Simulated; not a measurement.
Debugging an atomisation energy of BBrGeH4, SMILES [BH2][GeH2][Br] (unnamed code's Python interface).

`tae_bbrgeh4.py`:
```python
from collections import Counter

import dft as az


def total_energy(molecule, charge=0, unpaired=0):
    calc = molecule.calculation().basis(gaussian="def2-SVPD").functional("hf")
    if charge:
        calc = calc.charge(charge)
    if unpaired:
        calc = calc.spin("collinear", total=unpaired)
    return calc.run(threads=1, pin="off").report["free_energy_ev"]

bbrgeh4 = (
    az.Crystal.molecule()
    .atom("B", [-0.9969, -0.1486, -0.6758])
    .atom("Ge", [0.6094, -0.1119, 0.4611])
    .atom("Br", [1.5649, 2.001, 0.3953])
    .atom("H", [-1.6187, -1.075, -0.7973])
    .atom("H", [-1.3657, 0.8742, -1.2713])
    .atom("H", [0.228, -0.4486, 1.9194])
    .atom("H", [4.09095, -2.88608, -0.18312])
)

unpaired = {"B": 1, "Ge": 2, "Br": 1, "H": 1}
counts = Counter(site.symbol for site in bbrgeh4.cartesian_sites)
atom_energy = {s: total_energy(az.Crystal.molecule().atom(s, (0, 0, 0)), 0, unpaired[s]) for s in counts}
whole = total_energy(bbrgeh4, 0, 0)
for s, e in atom_energy.items():
    print(f"{s:2s} x{counts[s]}  {e:14.5f} eV")
print(f"BBrGeH4: {whole:.5f} eV")
split = sum(counts[s] * e for s, e in atom_energy.items()) - whole
print(f"atomisation energy (no zero-point term): {split:.3f} eV, {split / sum(counts.values()):.3f} eV an atom")
```

Running `python tae_bbrgeh4.py` prints:
```text
B  x1      -666.71767 eV
Ge x1    -56465.21878 eV
Br x1    -69990.00139 eV
H  x4       -13.58606 eV
BBrGeH4: -127184.90450 eV
atomisation energy (no zero-point term): 8.622 eV, 1.232 eV an atom
```

The script ran to its end, but the result can't be trusted. Why?

The fault: one atom is pulled far from the rest. The change:

```diff
--- before
+++ after
@@ -21,3 +21,3 @@
     .atom("H", [0.228, -0.4486, 1.9194])
-    .atom("H", [4.09095, -2.88608, -0.18312])
+    .atom("H", [1.6401, -1.1592, -0.0771])
 )
```

The mended script runs so:

```console
$ python tae_bbrgeh4.py
B  x1      -666.71767 eV
Ge x1    -56465.21878 eV
Br x1    -69990.00139 eV
H  x4       -13.58606 eV
BBrGeH4: -127191.55182 eV
atomisation energy (no zero-point term): 15.270 eV, 2.181 eV an atom
```

Reading the output:
- Total energies depend on the basis set; only differences at equal settings carry meaning.
- The geometry is a force-field or estimated start, not a minimum of this method, and the basis set is short of its limit. All parts are taken at fixed geometry, without zero-point energy.
- Hartree-Fock leaves correlation out, so bond, atomisation and ionisation energies come out well too low.
- The spin-orbit lowering of heavy atoms is left out.
- The whole script took 5 s on 1 thread of Arm Neoverse V1, with other jobs on the host, peak memory 0.36 GiB.
